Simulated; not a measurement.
# SiGeC2: what a guessed cell relaxes into, part 4 of 4

The task: take a trial cell of SiGeC2 to zero force and stress.

DFT PBE, scalar-relativistic, plane waves, PAW. Earlier steps stand in the parts before.

## (5) Changing settings: occupations.method fermi_dirac, occupations.width 0.005

The input, input.yaml:

```yaml
crystal:
  lattice:
    - [1.5896577627, 0.9177893372, 5.1902523291]
    - [-1.5896577627, 0.9177893372, 5.1902523291]
    - [0.0, -1.8355786744, 5.1902523291]
  atoms:
    - { symbol: Si, position: [0.5004073278, 0.5004073278, 0.5004073278] }
    - { symbol: Ge, position: [0.9995796831, 0.9995796831, 0.9995796831] }
    - { symbol: C, position: [0.6214696351, 0.6214696351, 0.6214696351] }
    - { symbol: C, position: [0.1285433539, 0.1285433539, 0.1285433539] }
basis:
  ecutwfc: 420
kpoints:
  mp_grid: { grid: [12, 12, 12] }
hamiltonian:
  xc: pbe
scf:
  occupations: { method: fermi_dirac, width: 0.005 }
output:
  forces: true
  eigenvalues: true
  stress: true
relax:
  adjacent_minimum: "off"
  f_tol: 0.01
  max_steps: 80
  cell: { stress_tol: 0.05 }
```

On the command line:

```bash
$ dft run input.yaml --threads 1 --pin off --max-ram 2560MiB --backend cpu --events-out ev --progress --plain --runs-dir out
```

The log of the run:

```text
Warning: RAYON_NUM_THREADS=1 ignored (pool sized by the plan → 1); use --threads N
basis.fft_grid_basis auto: the FFT boxes are laid along the combinations [[1, 0, -1], [0, 1, -1], [0, 0, 1]] of the cell's own vectors, 3.179, 3.179 and 5.505 Å long. The dense box has 24×24×40 points. Along the cell's own vectors, as sized, it would have 40×40×40, 2.78 times as many. Of the 6 symmetry operations that the crystal satisfies within crystal.symmetry.tolerance (time reversal apart; of a slab, those that keep its plane) the dense box along the cell's own vectors carries 6, and the one as laid loses 4 of those. basis.fft_grid_basis: typed keeps the cell's own vectors: state it where this run's energies or levels are differenced outside the engine with another run's, or held beside a run that keeps those vectors.
Engine: dft, x86_64-unknown-linux-gnu
Pseudopotentials: kind: paw
Pseudopotential: Si, paw, valence charge 4, recommended cutoff 420 eV (normal), Si.paw
Pseudopotential: Ge, paw, valence charge 14, recommended cutoff 420 eV (normal), Ge.paw
Pseudopotential: C, paw, valence charge 4, recommended cutoff 420 eV (normal), C.paw
Functional definition: PBE
  parameter kappa = 0.804
  parameter beta = 0.06672455060314922
  exchange = pbe_x(kappa = kappa, mu = beta*pi^2/3)
  correlation = pbe_c(beta = beta)
Crystal: 4 atoms, lattice volume = 45.435 Å³
Basis set: ecut = 420 eV, 893 PW (Γ), FFT grids on a1−a3, a2−a3, a3, exchange–correlation on 48×48×80 points (8 copies of the dense FFT grid, shifted against one another)
Bands: 17, of which v1, the nominal top of the filled ones, is band 13 counted from 1 (12 counted from 0)
Symmetry: 6 space group operations
Space group: R3m (ITA 160), of the structure as read, at distance tolerance 3.6e-5 Å
k-points: 189 of 1728 (time reversal used)
Non-local potential: Si, projectors of the file, l = 0: 2, l = 1: 2, l = 2: 2
Non-local potential: Ge, projectors of the file, l = 0: 2, l = 1: 2, l = 2: 3, l = 3: 1
Non-local potential: C, projectors of the file, l = 0: 2, l = 1: 2, l = 2: 1
PAW form: soft (Blöchl's): semilocal exchange-correlation on the pseudo side does not see the compensation charge
PAW one-centre angular grid: Si, 110 points (default); XC on 64 Gauss nodes
PAW one-centre angular grid: Ge, 590 points (default); XC on 64 Gauss nodes
PAW one-centre angular grid: C, 110 points (default); XC on 64 Gauss nodes
Initial density: superposition of atomic densities (neutral atoms: chi_scale 0, normalization atom), corrected by the library's trained network
Initial wavefunctions: pseudopotential atomic-orbital guess
Functional: x = pbe(κ = 0.804, μ = 0.2195149727645171), c = pbe(β = 0.06672455060314922)
SCF iter   1: F=—  HF=-5432.141627 eV  |F-HF|=—  |Δ(HF+E_count)|=         —  Δρ=3.67e-3  dr2=1.23e-2  ethr=1.77e-3  ⟨swp⟩=5.9  Hψ=17967  notcnv=0
preconditioner: auto → none  [insulator: Δε(μ)=1.464 eV  Ē_g=18.399 eV  σ=0.005 eV  W_gap=1.00  n_scr=16 (ndim 8)  ℏωp=28.1 eV  f_vac=0.000  D(μ)=0.00/eV (n_scr^D=0)  ε∞_Penn≈3.3]
SCF iter   2: F=—  HF=-5432.139055 eV  |F-HF|=—  |Δ(HF+E_count)|=   2.57e-3  Δρ=2.66e-3  dr2=3.69e-3  ethr=4.74e-5  ⟨swp⟩=4.0  Hψ=8397  notcnv=0
SCF iter   3: F=—  HF=-5432.138039 eV  |F-HF|=—  |Δ(HF+E_count)|=   1.02e-3  Δρ=8.04e-4  dr2=1.28e-4  ethr=1.42e-5  ⟨swp⟩=2.4  Hψ=5456  notcnv=0
SCF iter   4: F=—  HF=-5432.138099 eV  |F-HF|=—  |Δ(HF+E_count)|=   6.01e-5  Δρ=2.72e-4  dr2=4.20e-5  ethr=4.93e-7  ⟨swp⟩=2.0  Hψ=6428  notcnv=0
SCF iter   5: F=—  HF=-5432.138064 eV  |F-HF|=—  |Δ(HF+E_count)|=   3.58e-5  Δρ=8.82e-5  dr2=1.88e-6  ethr=1.62e-7  ⟨swp⟩=3.0  Hψ=5738  notcnv=0
SCF iter   6: F=—  HF=-5432.138065 eV  |F-HF|=—  |Δ(HF+E_count)|=   1.41e-6  Δρ=2.92e-5  dr2=5.45e-7  ethr=7.23e-9  ⟨swp⟩=2.0  Hψ=5670  notcnv=0
SCF iter   7: F=-5432.138065 eV  HF=-5432.138065 eV  |F-HF|=9.12e-10  |Δ(HF+E_count)|=   6.14e-8  Δρ=9.30e-6  dr2=2.55e-8  ethr=3.85e-10  ⟨swp⟩=3.0  Hψ=12877  notcnv=0
the search or the solves at the SCF's close seem to have found levels that the self-consistency loop had missed (the run counts 2). By its estimate they hold under 1e-12 electrons; where the run keeps them, the occupations were computed again with them
SCF 1 converged in 7 iterations: F = -5432.138065 eV  dr2 = 2.55e-8
relax step   1: F+E_penalty+E_count = -5432.13806501 eV  Δ(F+E_penalty+E_count) = +0.000e0 eV  max|allowed force component| = 1.285e-2 eV/Å  Δτ_max = 0.0000 Å  P = -0.216 GPa  Ω = 45.435 Å³  (7 SCF iters, dr2 threshold 1.00e-7 eV, accepted)
Crystal: 4 atoms, lattice volume = 45.403 Å³
Initial density: handed on by an earlier stage of this run
Initial wavefunctions: those handed on with the density
iter 1 solved again at ethr=8.63e-8 eV; its pass at ethr=3.10e-3 eV (dr2=2.24e-5 eV) is discarded
SCF iter   1: F=—  HF=-5432.138205 eV  |F-HF|=—  |Δ(HF+E_count)|=         —  Δρ=2.54e-4  dr2=2.46e-5  ethr=8.63e-8  ⟨swp⟩=2.0  Hψ=19182  notcnv=0
preconditioner: auto → none  [insulator: Δε(μ)=1.451 eV  Ē_g=18.375 eV  σ=0.005 eV  W_gap=1.00  n_scr=16 (ndim 8)  ℏωp=28.1 eV  f_vac=0.000  D(μ)=0.00/eV (n_scr^D=0)  ε∞_Penn≈3.3]
SCF iter   2: F=—  HF=-5432.138172 eV  |F-HF|=—  |Δ(HF+E_count)|=   3.36e-5  Δρ=1.00e-4  dr2=2.66e-6  ethr=8.63e-8  ⟨swp⟩=2.0  Hψ=4638  notcnv=0
SCF iter   3: F=—  HF=-5432.138171 eV  |F-HF|=—  |Δ(HF+E_count)|=   4.93e-7  Δρ=4.42e-5  dr2=4.28e-7  ethr=1.02e-8  ⟨swp⟩=2.0  Hψ=4481  notcnv=0
SCF iter   4: F=-5432.138171 eV  HF=-5432.138171 eV  |F-HF|=4.69e-8  |Δ(HF+E_count)|=   3.96e-9  Δρ=1.11e-5  dr2=6.70e-8  ethr=1.10e-9  ⟨swp⟩=4.8  Hψ=11255  notcnv=0
SCF 2 converged in 4 iterations: F = -5432.138171 eV  dr2 = 6.70e-8
relax step   2: F+E_penalty+E_count = -5432.13817108 eV  Δ(F+E_penalty+E_count) = -1.061e-4 eV  max|allowed force component| = 1.288e-2 eV/Å  Δτ_max = 0.0009 Å  P = -0.083 GPa  Ω = 45.403 Å³  energy of the carried Pulay correction = +5.309e-5 eV  (4 SCF iters, dr2 threshold 2.85e-7 eV, accepted)
Crystal: 4 atoms, lattice volume = 45.392 Å³
iter 1 solved again at ethr=1.13e-8 eV; its pass at ethr=3.10e-3 eV (dr2=2.93e-6 eV) is discarded
SCF iter   1: F=—  HF=-5432.138236 eV  |F-HF|=—  |Δ(HF+E_count)|=         —  Δρ=8.10e-5  dr2=3.17e-6  ethr=1.13e-8  ⟨swp⟩=2.0  Hψ=18647  notcnv=0
preconditioner: auto → none  [insulator: Δε(μ)=1.451 eV  Ē_g=18.376 eV  σ=0.005 eV  W_gap=1.00  n_scr=16 (ndim 8)  ℏωp=28.1 eV  f_vac=0.000  D(μ)=0.00/eV (n_scr^D=0)  ε∞_Penn≈3.3]
SCF iter   2: F=—  HF=-5432.138208 eV  |F-HF|=—  |Δ(HF+E_count)|=   2.80e-5  Δρ=3.27e-5  dr2=4.41e-7  ethr=1.13e-8  ⟨swp⟩=2.0  Hψ=4633  notcnv=0
SCF iter   3: F=-5432.138208 eV  HF=-5432.138208 eV  |F-HF|=4.10e-8  |Δ(HF+E_count)|=   8.30e-8  Δρ=1.48e-5  dr2=8.13e-8  ethr=3.74e-10  ⟨swp⟩=5.3  Hψ=12104  notcnv=0
SCF 3 converged in 3 iterations: F = -5432.138208 eV  dr2 = 8.13e-8
relax step   3: F+E_penalty+E_count = -5432.13820833 eV  Δ(F+E_penalty+E_count) = -3.724e-5 eV  max|allowed force component| = 3.258e-3 eV/Å  Δτ_max = 0.0004 Å  P = -0.038 GPa  Ω = 45.392 Å³  energy of the carried Pulay correction = +7.177e-5 eV  (3 SCF iters, dr2 threshold 9.74e-8 eV, accepted)
Initial wavefunctions: pseudopotential atomic-orbital guess (no wavefunctions were taken with the density)
iter 1 solved again at ethr=2.60e-7 eV; its pass at ethr=3.10e-3 eV (dr2=6.76e-5 eV) is discarded
SCF iter   1: F=—  HF=-5432.138169 eV  |F-HF|=—  |Δ(HF+E_count)|=         —  Δρ=1.52e-5  dr2=8.36e-8  ethr=2.60e-7  ⟨swp⟩=2.2  Hψ=25279  notcnv=0
preconditioner: auto → none  [insulator: Δε(μ)=1.450 eV  Ē_g=18.376 eV  σ=0.005 eV  W_gap=1.00  n_scr=16 (ndim 8)  ℏωp=28.1 eV  f_vac=0.000  D(μ)=0.00/eV (n_scr^D=0)  ε∞_Penn≈3.3]
SCF iter   2: F=—  HF=-5432.138142 eV  |F-HF|=—  |Δ(HF+E_count)|=   2.67e-5  Δρ=8.28e-6  dr2=3.38e-8  ethr=3.22e-10  ⟨swp⟩=2.4  Hψ=5781  notcnv=0
SCF iter   3: F=—  HF=-5432.138142 eV  |F-HF|=—  |Δ(HF+E_count)|=   4.67e-9  Δρ=4.48e-6  dr2=4.74e-9  ethr=1.30e-10  ⟨swp⟩=2.1  Hψ=4192  notcnv=0
SCF iter   4: F=—  HF=-5432.138142 eV  |F-HF|=—  |Δ(HF+E_count)|=  9.15e-10  Δρ=1.58e-6  dr2=5.44e-10  ethr=1.82e-11  ⟨swp⟩=2.5  Hψ=4458  notcnv=0
SCF iter   5: F=-5432.138142 eV  HF=-5432.138142 eV  |F-HF|=6.37e-12  |Δ(HF+E_count)|=  1.97e-10  Δρ=3.55e-7  dr2=3.42e-11  ethr=1.00e-12  ⟨swp⟩=3.2  Hψ=13398  notcnv=0
SCF 4 converged in 5 iterations: F = -5432.138142 eV  dr2 = 3.42e-11
relax step   4: F+E_penalty+E_count = -5432.13814227 eV  Δ(F+E_penalty+E_count) = +6.605e-5 eV  max|allowed force component| = 3.417e-3 eV/Å  Δτ_max = 0.0000 Å  P = -0.040 GPa  Ω = 45.392 Å³  stress off target by 4.11e-2 GPa  SCF on the basis re-selected at this cell (its energy is not comparable with the rows above)  (5 SCF iters)
basis re-selected at this cell: Δ(F+E_penalty+E_count) = +6.605e-5 eV, ΔP = -0.002 GPa vs the last step (what re-selecting the basis moved, of the pressure what is left beyond the Pulay correction that the steps carried, after the strain that the cell walked since its last selection, with what the two solves' SCF thresholds leave and, on support functions, any second-order correction that the steps lacked; it is no measure of the basis error at this ecutwfc). This SCF's stress stands 4.11e-2 GPa from its target on what of the cell is left free (relax.cell.stress_tol is 5.00e-2 GPa) and its largest allowed force component is 3.42e-3 eV/Å (relax.f_tol is 1.00e-2 eV/Å): within both
SCF converged after 5 iterations
Free energy (F): -5432.138142 eV
Harris-Foulkes:  -5432.138142 eV  (|F-HF|=6.37e-12)
Internal energy: -5432.138142 eV  (E = F + TS)
E sigma→0 (E₀):  -5432.138142 eV
Fermi energy:    10.975001 eV
--- Per-component energies (eV) ---
  E_band       = -70.693079
  E_kinetic    = 335.123809
  E_local      = -2742.747969  (includes V_loc(G=0)·N_el)
  E_nonlocal   = 499.734894
  E_hartree    = 1201.729855
  E_xc         = -228.806626
  E_vxc        = -233.320071  (∫ρ·V_xc dr)
  E_paw        = -2733.511046  (= ΣΔE_a)
  E_vpaw       = -332.943537  (= ΣTr[D̂ρ^β])
  E_aug_tail   = 0.000140  (compensation charges beyond the density's cutoff)
  E_ewald      = -1763.661198
  E_smearing   = -0.000000  (= −TS)
  E_closure    = 0.000000  (closes the sum)
  Σ components = -5432.138142   (vs F -5432.138142, Δ=0.00e0)
--- Forces (eV/Å), atoms counted from 1 ---
  atom   1  Si     0.00000000    -0.00000000    -0.00341666
  atom   2  Ge    -0.00000000    -0.00000000    -0.00244705
  atom   3  C      0.00000000     0.00000000     0.00282809
  atom   4  C      0.00000000     0.00000000     0.00303771
  max |Σ_I F_I| component: 2.09e-6 eV/Å
--- Stress (GPa, compression-positive) ---
       -0.041141       0.000000       0.000000
        0.000000      -0.041141      -0.000000
        0.000000      -0.000000      -0.036939
  P = ⅓ Tr σ = -0.0397 GPa (-0.397 kbar)
--- Band table (eV; the first three rows and the last of 189) ---
  k-point 0: bands = ["-13.7584", "-13.7396", "-13.7396", "-13.6596", "-13.6596", "-5.2039", "-1.7425", "1.5539", "8.8935", "8.8935", "10.1208", "10.2508", "10.2508", "14.2809", "14.8491", "16.7343", "16.7343"]
  k-point 1: bands = ["-13.7573", "-13.7393", "-13.7356", "-13.6616", "-13.6594", "-5.0839", "-1.6603", "1.6739", "8.2585", "8.7632", "9.6080", "10.0273", "10.0344", "14.7047", "15.1843", "16.4446", "16.8400"]
  k-point 2: bands = ["-13.7587", "-13.7342", "-13.7251", "-13.6670", "-13.6585", "-4.7261", "-1.4196", "2.0151", "6.8822", "8.2507", "8.4477", "9.5127", "9.6615", "14.9068", "15.5402", "15.9868", "17.1465"]
  k-point 188: bands = ["-13.7575", "-13.7396", "-13.7396", "-13.6595", "-13.6595", "-4.2503", "-3.8272", "5.4641", "5.9987", "9.1846", "9.1846", "9.7653", "9.7653", "14.9266", "15.0111", "17.2659", "17.2659"]
--- Relaxed structure (3 steps of the walk, 3 accepted, 1 SCFs on fresh bases) ---
  F+E_penalty+E_count = -5432.13814227 eV   max|allowed force component| = 3.417e-3 eV/Å   (the final SCF, on the basis selected at the relaxed cell)
  cell:  # Å, volume = 45.3924 Å³
    - [1.5886606866366777, 0.9172136750806615, 5.1919452483965784]
    - [-1.5886606866366777, 0.9172136750806615, 5.1919452483965784]
    - [-1.156516651038559e-19, -1.834427350161323, 5.1919452483965784]
  atoms:
    - { symbol: Si, position: [0.5004208760639702, 0.5004208760639702, 0.5004208760639702] }
    - { symbol: Ge, position: [0.999629227606571, 0.999629227606571, 0.999629227606571] }
    - { symbol: C, position: [0.6214417663377122, 0.6214417663377122, 0.6214417663377122] }
    - { symbol: C, position: [0.1285081298917463, 0.1285081298917463, 0.1285081298917463] }
```

Run time: 2.1 min. Hardware: 1 thread of Intel Xeon at 2.50GHz (Skylake/Cascade Lake), shared host; peak memory 0.5 GiB.

| run | ending | energy change | pressure (GPa) | gap (eV) | force (eV/Å) | cycles | time |
| --- | --- | --- | --- | --- | --- | --- | --- |
| step 4 | converged | 0 | 0.0 | 1.45 | 0.00 | - | 2.4 min |
| variant | converged | 0.0 meV/atom (σ→0) | 0.0 | 1.45 | 0.00 | 19 | 2.1 min |

The changed input (smearing) leaves the energy the same to the digits printed.

## (6) Outcome

This closing draws on all 4 parts. Changes of volume or cell count from the first structure of part 1.

| quantity | value |
| --- | --- |
| symmetry at the end (tolerance 0.02 Å) | space group R3m (No. 160) |
| conventional cell | a = 3.177 Å, b = 3.177 Å, c = 15.576 Å, α = 90.00°, β = 90.00°, γ = 120.00° |
| volume | 11.35 Å³/atom |
| energy over the elements | +0.14 eV/atom |
| gap on the mesh | 1.45 eV |

In words: The space group R3m (No. 160) is kept, and the volume per atom shrinks by 24.5 % from the first guess. The formation energy is positive, so the separate elements lie lower. No finished test with a distortion of lower symmetry is shown, so the end may be a saddle point.
